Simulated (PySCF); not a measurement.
# [Pr(OCH3)2]2+: from a template to the relaxed complex

Task: relax [Pr(OCH3)2]2+, compute its harmonic modes and analyse its electrons. The species was built from a template and needn't be a known compound.

The runs use PySCF 2.14.0; PBE0, Pr lcecp-2-SVP with ECP47, O def2-SVP, C def2-SVP, H def2-SVP; scalar-relativistic core potentials, no spin–orbit coupling.

1 further run of the same task is left out (for a known fault of the program).

## 1. Starting geometry

11 atoms, charge 2, spin multiplicity 1.

Bond lengths: Pr1–O2 2.012 Å, Pr1–O7 2.012 Å, O2–C3 1.410 Å, C3–H4 1.090 Å, C3–H5 1.090 Å, C3–H6 1.090 Å, O7–C8 1.410 Å, C8–H9 1.090 Å, C8–H10 1.090 Å, C8–H11 1.090 Å. Angles: O2–Pr1–O7 131.8°, Pr1–O2–C3 180.0°, O2–C3–H4 109.5°, O2–C3–H5 109.5°, O2–C3–H6 109.5°, H4–C3–H5 109.5°, H4–C3–H6 109.5°, H5–C3–H6 109.5°, Pr1–O7–C8 180.0°, O7–C8–H9 109.5°, O7–C8–H10 109.5°, O7–C8–H11 109.5°, H9–C8–H10 109.5°, H9–C8–H11 109.5°, H10–C8–H11 109.5°.

Coordinates:

```xyz
11

Pr    0.0000    0.0000    0.0000
O     1.8363    0.0000    0.8218
C     3.1233    0.0000    1.3978
H     3.8747    0.0000    0.6081
H     3.2450    0.8900    2.0152
H     3.2450   -0.8900    2.0152
O    -1.8363    0.0000    0.8218
C    -3.1233    0.0000    1.3978
H    -3.8747    0.0000    0.6081
H    -3.2450   -0.8900    2.0152
H    -3.2450    0.8900    2.0152
```

Formal oxidation states: Pr +4. Each metal's 1 4f electrons lie in its core potential, so multiplicities, spins and levels count the valence alone.

## 2. SCF at the start, singlet

run.py (the lines that set the calculation) reads:

```python
mol = gto.M(atom='''
Pr     0.00000     0.00000     0.00000
O      1.83630     0.00000     0.82180
C      3.12330     0.00000     1.39780
H      3.87470     0.00000     0.60810
H      3.24500     0.89000     2.01520
H      3.24500    -0.89000     2.01520
O     -1.83630     0.00000     0.82180
C     -3.12330     0.00000     1.39780
H     -3.87470     0.00000     0.60810
H     -3.24500    -0.89000     2.01520
H     -3.24500     0.89000     2.01520''',
    basis={'Pr': 'lcecp-2-SVP', 'O': 'def2-SVP', 'C': 'def2-SVP', 'H': 'def2-SVP'},
    ecp={'Pr': 'lcecp-2-SVP'},
    charge=2, spin=0)
mf = dft.RKS(mol, xc='PBE0')
mf.grids.atom_grid = (50, 194)  # f atoms: unpruned, at least (60, 302)
mf = mf.density_fit()  # fitting sets: Pr AutoAux, O def2-universal-JKFIT, C def2-universal-JKFIT, H def2-universal-JKFIT
mf.conv_tol = 1e-08; mf.max_cycle = 55
mf.kernel(dm0)  # dm0: free metal ions and neutral atoms
```

Run with:

```console
> OMP_NUM_THREADS=2 python run.py
```

Standard output:

```text
init E= -268.347837878321
cycle= 1 E= -268.163177604157  delta_E= 0.185  |g|= 1.26  |ddm|= 3.19
cycle= 2 E= -261.799873978978  delta_E= 6.36  |g|= 4.57  |ddm|=  5.4
cycle= 3 E= -268.420588154985  delta_E= -6.62  |g|= 0.43  |ddm|= 5.24
cycle= 4 E= -268.480219261011  delta_E= -0.0596  |g|= 0.224  |ddm|= 0.826
cycle= 5 E= -268.494091438964  delta_E= -0.0139  |g|= 0.0423  |ddm|= 0.215
cycle= 6 E= -268.494541020763  delta_E= -0.00045  |g|= 0.0111  |ddm|= 0.0426
cycle= 7 E= -268.494567218525  delta_E= -2.62e-05  |g|= 0.00325  |ddm|= 0.00822
cycle= 8 E= -268.494569819622  delta_E= -2.6e-06  |g|= 0.000486  |ddm|= 0.00281
cycle= 9 E= -268.494569878895  delta_E= -5.93e-08  |g|= 5.44e-05  |ddm|= 0.000519
cycle= 10 E= -268.494569879612  delta_E= -7.17e-10  |g|= 2.2e-05  |ddm|= 6.87e-05
Extra cycle  E= -268.494569879128  delta_E= 4.84e-10  |g|= 5.16e-05  |ddm|= 5.16e-05
converged SCF energy = -268.494569879128
```

Run time: 3.6 s. Hardware: 2 threads of Arm Neoverse V2, shared host; peak memory 0.72 GiB.

It gives: E = -268.494570 Eh, frontier levels not given, since the 4f levels lie in the core, Mulliken charge on Pr1 +1.95 e. 

## 3. Relaxation, singlet


run.py (the lines that set the calculation) reads:

```python
mol = gto.M(atom='''
Pr     0.00000     0.00000    -0.34091
O      1.83630     0.00000     0.48089
C      3.12330     0.00000     1.05689
H      3.87470     0.00000     0.26719
H      3.24500     0.89000     1.67429
H      3.24500    -0.89000     1.67429
O     -1.83630     0.00000     0.48089
C     -3.12330     0.00000     1.05689
H     -3.87470     0.00000     0.26719
H     -3.24500    -0.89000     1.67429
H     -3.24500     0.89000     1.67429''',
    basis={'Pr': 'lcecp-2-SVP', 'O': 'def2-SVP', 'C': 'def2-SVP', 'H': 'def2-SVP'},
    ecp={'Pr': 'lcecp-2-SVP'},
    charge=2, spin=0)
mf = dft.RKS(mol, xc='PBE0')
mf.grids.atom_grid = (50, 194)  # f atoms: unpruned, at least (60, 302)
mf = mf.density_fit()  # fitting sets: Pr AutoAux, O def2-universal-JKFIT, C def2-universal-JKFIT, H def2-universal-JKFIT
mf.conv_tol = 1e-08; mf.max_cycle = 55
mf.kernel(dm0)  # dm0: an SCF of this state at this start
# quasi-Newton relaxation in Cartesian coordinates to a largest gradient under 0.00045 Eh/bohr, steps kept in the point group
```

Run with:

```console
> OMP_NUM_THREADS=2 python run.py
```

The driver keeps no SCF log for this step, only its results.

Wall time 69 s (2 threads of Arm Neoverse V2, shared host).

Relaxation path:

| step | energy from step 1 (eV) | largest force component (eV/Å) |
| --- | --- | --- |
| 1 | 0.0000 | 2.4583 |
| 2 | -0.2015 | 0.6755 |
| 3 | -0.3161 | 0.9635 |
| 4 | -0.4482 | 0.6869 |
| 5 | -0.5282 | 0.4254 |
| 6 | -0.5561 | 0.3163 |
| 7 | -0.5932 | 0.2827 |
| 8 | -0.6224 | 0.2803 |
| 9 | -0.6477 | 0.2286 |
| 10 | -0.6593 | 0.0691 |
| 11 | -0.6620 | 0.0958 |
| 12 | -0.6622 | 0.0970 |
| 13 | -0.6630 | 0.0365 |
| 14 | -0.6630 | 0.0175 |

Close pairs (by a distance rule), those that changed most:

| bond | before (Å) | after (Å) | change (Å) |
| --- | --- | --- | --- |
| Pr1–O2 | 2.012 | 1.923 | -0.089 |
| Pr1–O7 | 2.012 | 1.923 | -0.089 |
| Pr1–C3 | 3.422 | 3.361 | -0.060 |
| Pr1–C8 | 3.422 | 3.361 | -0.060 |
| O2–C3 | 1.410 | 1.448 | +0.038 |
| O7–C8 | 1.410 | 1.448 | +0.038 |
| C3–H5 | 1.090 | 1.099 | +0.009 |
| C3–H6 | 1.090 | 1.099 | +0.009 |

It ends in C2v at E = -268.518936 Eh.

| atom | x (Å) | y (Å) | z (Å) |
| --- | --- | --- | --- |
| Pr1 | 0.0000 | 0.0000 | -1.0830 |
| O2 | 1.5071 | 0.0000 | 0.1111 |
| C3 | 2.4959 | 0.0000 | 1.1686 |
| H4 | 3.4877 | 0.0000 | 0.6974 |
| H5 | 2.3432 | 0.9040 | 1.7738 |
| H6 | 2.3432 | -0.9040 | 1.7738 |
| O7 | -1.5071 | 0.0000 | 0.1111 |
| C8 | -2.4959 | 0.0000 | 1.1686 |
| H9 | -3.4877 | 0.0000 | 0.6974 |
| H10 | -2.3432 | -0.9040 | 1.7738 |
| H11 | -2.3432 | 0.9040 | 1.7738 |

## 4. The relaxed geometry turned into its symmetry frame

run.py (the lines that set the calculation) reads:

```python
mol = gto.M(atom='''
Pr     0.00000     0.00000    -0.52894
O      1.50714     0.00000     0.66521
C      2.49591     0.00000     1.72267
H      3.48772     0.00000     1.25149
H      2.34315     0.90399     2.32788
H      2.34315    -0.90399     2.32788
O     -1.50714     0.00000     0.66521
C     -2.49591     0.00000     1.72267
H     -3.48772     0.00000     1.25149
H     -2.34315    -0.90399     2.32788
H     -2.34315     0.90399     2.32788''',
    basis={'Pr': 'lcecp-2-SVP', 'O': 'def2-SVP', 'C': 'def2-SVP', 'H': 'def2-SVP'},
    ecp={'Pr': 'lcecp-2-SVP'},
    charge=2, spin=0)
mf = dft.RKS(mol, xc='PBE0')
mf.grids.atom_grid = (50, 194)  # f atoms: unpruned, at least (60, 302)
mf = mf.density_fit()  # fitting sets: Pr AutoAux, O def2-universal-JKFIT, C def2-universal-JKFIT, H def2-universal-JKFIT
mf.conv_tol = 1e-08; mf.max_cycle = 55
mf.kernel(dm0)  # dm0: free metal ions and neutral atoms
```

Run with:

```console
> OMP_NUM_THREADS=2 python run.py
```

Standard output:

```text
init E= -268.323114704519
cycle= 1 E= -268.190277191219  delta_E= 0.133  |g|= 1.28  |ddm|= 3.25
cycle= 2 E= -263.130570730413  delta_E= 5.06  |g|= 4.42  |ddm|= 5.15
cycle= 3 E= -268.457600668319  delta_E= -5.33  |g|= 0.408  |ddm|= 4.95
cycle= 4 E= -268.508361895136  delta_E= -0.0508  |g|= 0.197  |ddm|= 0.71
cycle= 5 E= -268.518633603251  delta_E= -0.0103  |g|= 0.0322  |ddm|= 0.182
cycle= 6 E= -268.518927357344  delta_E= -0.000294  |g|= 0.00611  |ddm|= 0.0374
cycle= 7 E= -268.518935854507  delta_E= -8.5e-06  |g|= 0.00136  |ddm|= 0.00546
cycle= 8 E= -268.518936260582  delta_E= -4.06e-07  |g|= 0.000256  |ddm|= 0.00121
cycle= 9 E= -268.518936279243  delta_E= -1.87e-08  |g|= 3.8e-05  |ddm|= 0.000346
cycle= 10 E= -268.518936279654  delta_E= -4.12e-10  |g|= 9.04e-06  |ddm|= 4.58e-05
Extra cycle  E= -268.518936279602  delta_E= 5.24e-11  |g|= 1.91e-05  |ddm|= 2.05e-05
converged SCF energy = -268.518936279602
```

Run time: 2.5 s. Hardware: 2 threads of Arm Neoverse V2, shared host.

It gives: E = -268.518936 Eh, frontier levels not given, since the 4f levels lie in the core, Mulliken charge on Pr1 +1.84 e. 

## 5. Harmonic vibrations

run.py (the lines that set the calculation): that of step 4 with these lines changed.

```diff
@@ -18,3 +18,4 @@
 mf = mf.density_fit()  # fitting sets: Pr AutoAux, O def2-universal-JKFIT, C def2-universal-JKFIT, H def2-universal-JKFIT
-mf.conv_tol = 1e-08; mf.max_cycle = 55
-mf.kernel(dm0)  # dm0: free metal ions and neutral atoms
+mf.conv_tol = 1e-10; mf.max_cycle = 55
+mf.kernel(dm0)  # dm0: the density of the relaxed state
+# Hessian and dipole derivatives by central differences of gradients, 0.02 bohr
```

Run with:

```console
> OMP_NUM_THREADS=2 python run.py
```

The driver keeps no SCF log for this step, only its results.

It took 1.9 min on 2 threads of Arm Neoverse V2, shared host.

Point group C2v; negative numbers are unstable modes, and those under 60 cm⁻¹ are near the numerical noise:

| cm⁻¹ | km/mol | symmetry |
| --- | --- | --- |
| -55 | 0.0 | a2 |
| -52 | 0.2 | b2 |
| 84 | 1.9 | a1 |
| 177 | 28.6 | b1 |
| 215 | 0.0 | a2 |
| 255 | 70.8 | b2 |
| 293 | 24.7 | a1 |
| 543 | 0.0 | a1 |
| 544 | 27.0 | b1 |
| 1028 | 448.9 | b1 |
| 1070 | 142.8 | a1 |
| 1132 | 0.0 | a2 |
| 1133 | 3.7 | b2 |
| 1135 | 15.7 | b1 |
| 1136 | 1.2 | a1 |
| 1430 | 8.7 | b1 |
| 1431 | 42.9 | a1 |
| 1437 | 0.0 | a2 |
| 1438 | 65.8 | b2 |
| 1441 | 4.6 | b1 |
| 1443 | 1.2 | a1 |
| 3077 | 18.3 | b1 |
| 3078 | 9.4 | a1 |
| 3213 | 0.0 | a2 |
| 3213 | 13.1 | b2 |
| 3220 | 4.5 | b1 |
| 3220 | 8.9 | a1 |

## 6. Displaced along the imaginary mode

Steps are kept in the start's point group, C2.

run.py (the lines that set the calculation) reads:

```python
mol = gto.M(atom='''
Pr     0.00000     0.00000    -0.52894
O      1.50714     0.00837     0.66521
C      2.49591     0.00833     1.72267
H      3.48772    -0.22888     1.25149
H      2.49458     1.03721     2.18016
H      2.19172    -0.77077     2.47559
O     -1.50714    -0.00837     0.66521
C     -2.49591    -0.00833     1.72267
H     -3.48772     0.22888     1.25149
H     -2.49458    -1.03721     2.18016
H     -2.19172     0.77077     2.47559''',
    basis={'Pr': 'lcecp-2-SVP', 'O': 'def2-SVP', 'C': 'def2-SVP', 'H': 'def2-SVP'},
    ecp={'Pr': 'lcecp-2-SVP'},
    charge=2, spin=0)
mf = dft.RKS(mol, xc='PBE0')
mf.grids.atom_grid = (50, 194)  # f atoms: unpruned, at least (60, 302)
mf = mf.density_fit()  # fitting sets: Pr AutoAux, O def2-universal-JKFIT, C def2-universal-JKFIT, H def2-universal-JKFIT
mf.conv_tol = 1e-08; mf.max_cycle = 55
mf.kernel(dm0)  # dm0: an SCF of this state at this start
# quasi-Newton relaxation in Cartesian coordinates to a largest gradient under 0.00045 Eh/bohr, steps kept in the point group
```

Run with:

```console
> OMP_NUM_THREADS=2 python run.py
```

No log is kept here; the results follow.

It took 19 s on 2 threads of Arm Neoverse V2, shared host.

Along the way:

| step | energy from step 1 (eV) | largest force component (eV/Å) |
| --- | --- | --- |
| 1 | 0.0000 | 0.8093 |
| 2 | -0.0705 | 0.0525 |
| 3 | -0.0714 | 0.0350 |
| 4 | -0.0714 | 0.0065 |

Close pairs (by a distance rule), those that changed most:

| bond | before (Å) | after (Å) | change (Å) |
| --- | --- | --- | --- |
| C3–H5 | 1.126 | 1.099 | -0.027 |
| C8–H10 | 1.126 | 1.099 | -0.027 |
| C3–H6 | 1.125 | 1.098 | -0.027 |
| C8–H11 | 1.125 | 1.098 | -0.027 |
| C3–H4 | 1.123 | 1.098 | -0.025 |
| C8–H9 | 1.123 | 1.098 | -0.025 |
| Pr1–C3 | 3.361 | 3.361 | -0.001 |
| Pr1–C8 | 3.361 | 3.361 | -0.001 |

It ends in C2 at E = -268.518966 Eh.

```xyz
11
C2H6O2Pr
Pr    0.00000    0.00000   -0.52928
O     1.50680    0.00932    0.66531
C     2.49411    0.00960    1.72301
H     3.46628   -0.22668    1.27050
H     2.50334    1.01290    2.17166
H     2.20283   -0.74634    2.46482
O    -1.50680   -0.00932    0.66531
C    -2.49411   -0.00960    1.72301
H    -3.46628    0.22668    1.27050
H    -2.50334   -1.01290    2.17166
H    -2.20283    0.74634    2.46482
```

## 7. The relaxed geometry turned into its symmetry frame

run.py (the lines that set the calculation) reads:

```python
mol = gto.M(atom='''
Pr     0.00000     0.00000    -0.52909
O      1.50680     0.00932     0.66549
C      2.49411     0.00960     1.72320
H      3.46628    -0.22668     1.27068
H      2.50334     1.01290     2.17185
H      2.20283    -0.74634     2.46500
O     -1.50680    -0.00932     0.66549
C     -2.49411    -0.00960     1.72320
H     -3.46628     0.22668     1.27068
H     -2.50334    -1.01290     2.17185
H     -2.20283     0.74634     2.46500''',
    basis={'Pr': 'lcecp-2-SVP', 'O': 'def2-SVP', 'C': 'def2-SVP', 'H': 'def2-SVP'},
    ecp={'Pr': 'lcecp-2-SVP'},
    charge=2, spin=0)
mf = dft.RKS(mol, xc='PBE0')
mf.grids.atom_grid = (50, 194)  # f atoms: unpruned, at least (60, 302)
mf = mf.density_fit()  # fitting sets: Pr AutoAux, O def2-universal-JKFIT, C def2-universal-JKFIT, H def2-universal-JKFIT
mf.conv_tol = 1e-08; mf.max_cycle = 55
mf.kernel(dm0)  # dm0: free metal ions and neutral atoms
```

Run with:

```console
> OMP_NUM_THREADS=2 python run.py
```

Standard output:

```text
init E= -268.32460506227
cycle= 1 E= -268.190641613548  delta_E= 0.134  |g|= 1.28  |ddm|= 3.25
cycle= 2 E= -263.137086326323  delta_E= 5.05  |g|= 4.42  |ddm|= 5.14
cycle= 3 E= -268.457598924625  delta_E= -5.32  |g|= 0.408  |ddm|= 4.95
cycle= 4 E= -268.508400858872  delta_E= -0.0508  |g|= 0.197  |ddm|= 0.71
cycle= 5 E= -268.518663104545  delta_E= -0.0103  |g|= 0.0322  |ddm|= 0.182
cycle= 6 E= -268.518957092357  delta_E= -0.000294  |g|= 0.00611  |ddm|= 0.0375
cycle= 7 E= -268.518965584989  delta_E= -8.49e-06  |g|= 0.00136  |ddm|= 0.00547
cycle= 8 E= -268.518965990308  delta_E= -4.05e-07  |g|= 0.000257  |ddm|= 0.00121
cycle= 9 E= -268.518966009137  delta_E= -1.88e-08  |g|= 3.76e-05  |ddm|= 0.000347
cycle= 10 E= -268.518966009544  delta_E= -4.06e-10  |g|= 9.07e-06  |ddm|= 4.55e-05
Extra cycle  E= -268.51896600949  delta_E= 5.33e-11  |g|= 1.93e-05  |ddm|= 2.06e-05
converged SCF energy = -268.51896600949
```

Run time: 2.6 s. Hardware: 2 threads of Arm Neoverse V2, shared host.

It gives: E = -268.518966 Eh, frontier levels not given, since the 4f levels lie in the core, Mulliken charge on Pr1 +1.84 e. 

## 8. Harmonic vibrations

run.py (the lines that set the calculation): that of step 7 with these lines changed.

```diff
@@ -18,3 +18,4 @@
 mf = mf.density_fit()  # fitting sets: Pr AutoAux, O def2-universal-JKFIT, C def2-universal-JKFIT, H def2-universal-JKFIT
-mf.conv_tol = 1e-08; mf.max_cycle = 55
-mf.kernel(dm0)  # dm0: free metal ions and neutral atoms
+mf.conv_tol = 1e-10; mf.max_cycle = 55
+mf.kernel(dm0)  # dm0: the density of the relaxed state
+# Hessian and dipole derivatives by central differences of gradients, 0.02 bohr
```

Run with:

```console
> OMP_NUM_THREADS=2 python run.py
```

No log is kept here; the results follow.

Run time: 3.6 min. Hardware: 2 threads of Arm Neoverse V2, shared host.

Point group C2; negative numbers are unstable modes, and those under 60 cm⁻¹ are near the numerical noise:

| cm⁻¹ | km/mol | symmetry |
| --- | --- | --- |
| -43 | 0.0 | a |
| -42 | 0.1 | b |
| 84 | 1.8 | a |
| 177 | 28.3 | b |
| 214 | 0.0 | a |
| 255 | 70.6 | b |
| 293 | 24.8 | a |
| 543 | 0.0 | a |
| 545 | 27.7 | b |
| 1030 | 441.7 | b |
| 1072 | 143.3 | a |
| 1133 | 2.5 | a |
| 1133 | 5.8 | b |
| 1135 | 12.7 | b |
| 1137 | 0.3 | a |
| 1431 | 12.9 | b |
| 1432 | 40.6 | a |
| 1436 | 0.6 | a |
| 1437 | 54.5 | b |
| 1442 | 15.7 | b |
| 1445 | 0.2 | a |
| 3076 | 19.7 | b |
| 3076 | 8.9 | a |
| 3210 | 13.8 | b |
| 3210 | 0.7 | a |
| 3220 | 5.8 | b |
| 3220 | 6.9 | a |

## 9. Charges, bond orders and levels

run.py (the lines that set the calculation) reads:

```python
mol = gto.M(atom='''
Pr     0.00000     0.00000    -0.52928
O      1.50680     0.00932     0.66531
C      2.49411     0.00960     1.72301
H      3.46628    -0.22668     1.27050
H      2.50334     1.01290     2.17166
H      2.20283    -0.74634     2.46482
O     -1.50680    -0.00932     0.66531
C     -2.49411    -0.00960     1.72301
H     -3.46628     0.22668     1.27050
H     -2.50334    -1.01290     2.17166
H     -2.20283     0.74634     2.46482''',
    basis={'Pr': 'lcecp-2-SVP', 'O': 'def2-SVP', 'C': 'def2-SVP', 'H': 'def2-SVP'},
    ecp={'Pr': 'lcecp-2-SVP'},
    charge=2, spin=0)
mf = dft.RKS(mol, xc='PBE0')
mf.grids.atom_grid = (75, 302)  # f atoms: unpruned, at least (60, 302)
mf = mf.density_fit()  # fitting sets: Pr AutoAux, O def2-universal-JKFIT, C def2-universal-JKFIT, H def2-universal-JKFIT
mf.conv_tol = 1e-09; mf.max_cycle = 55
mf.kernel(dm0)  # dm0: the density of the relaxed state
```

Run with:

```console
> OMP_NUM_THREADS=2 python run.py
```

Standard output:

```text
init E= -268.518911222813
cycle= 1 E= -268.518911221611  delta_E= 1.2e-09  |g|= 0.000193  |ddm|= 0.000409
cycle= 2 E= -268.518911179082  delta_E= 4.25e-08  |g|= 0.000479  |ddm|= 0.000493
cycle= 3 E= -268.518911229918  delta_E= -5.08e-08  |g|= 1.37e-05  |ddm|= 0.000353
cycle= 4 E= -268.518911229961  delta_E= -4.26e-11  |g|= 2.49e-06  |ddm|= 1.18e-05
Extra cycle  E= -268.518911229957  delta_E= 3.3e-12  |g|= 4.3e-06  |ddm|= 6.58e-06
converged SCF energy = -268.518911229957
```

Run time: 26 s. Hardware: 2 threads of Arm Neoverse V2, shared host.

Read off: E = -268.518911 Eh, frontier levels not given, since the 4f levels lie in the core, Mulliken charge on Pr1 +1.84 e, largest force component 0.008 eV/Å. 

Löwdin charges:

| atom | value (e) |
| --- | --- |
| Pr1 | 1.75 |
| O2 | -0.23 |
| C3 | 0.13 |
| H4 | 0.08 |
| H5 | 0.08 |
| H6 | 0.07 |
| O7 | -0.23 |
| C8 | 0.13 |
| H9 | 0.08 |
| H10 | 0.08 |
| H11 | 0.07 |

Mulliken charges: Pr1 +1.84, O2 -0.44, C3 +0.09, H4 +0.15, H5 +0.14, H6 +0.14, O7 -0.44, C8 +0.09, H9 +0.15, H10 +0.14, H11 +0.14 e.

Contacts (the nearest donor of each ligand) and Mayer bond orders:

| contact | distance (Å) | bond order |
| --- | --- | --- |
| Pr1–O2 (OCH3) | 1.923 | 1.53 |
| Pr1–O7 (OCH3) | 1.923 | 1.53 |

Mulliken populations of Pr1 outside the core potential: s 2.07, p 6.05, d 1.88, f 0.16.

## 10. Results

| quantity | value |
| --- | --- |
| state and point group | singlet in the valence, C2 |
| first geometry: modes | -55 to 3220 cm⁻¹, 2 unstable |
| first geometry: strongest infrared band (modes within 1.5 cm⁻¹ summed) | 1028 cm⁻¹ (449 km/mol) |
| modes | -43 to 3220 cm⁻¹, 2 unstable |
| strongest infrared band (modes within 1.5 cm⁻¹ summed) | 1030 cm⁻¹ (442 km/mol) |
| metal–ligand contacts | 1.92 Å |
| frontier levels | frontier levels not given, since the 4f levels lie in the core |
| dipole about the centre of mass | 0.69 D |
| mean polarisability | 8.7 Å³ |

At the first geometry 2 modes are unstable, within the noise, so a saddle point isn't shown; the molecule was then pushed along the lowest one and relaxed again. At the final geometry 2 modes are unstable, within the noise, so a saddle point isn't shown. The metal carries +1.75 e by Löwdin's partition against a formal +4, and bond orders to the nearest donors reach 1.53. Both measures hang on the basis. Leaving the first, C2v structure gained 0.00 eV and gave C2. One start shape was tried, so another isomer may lie lower. The bases are small and lack diffuse functions. Spin–orbit coupling is left out.
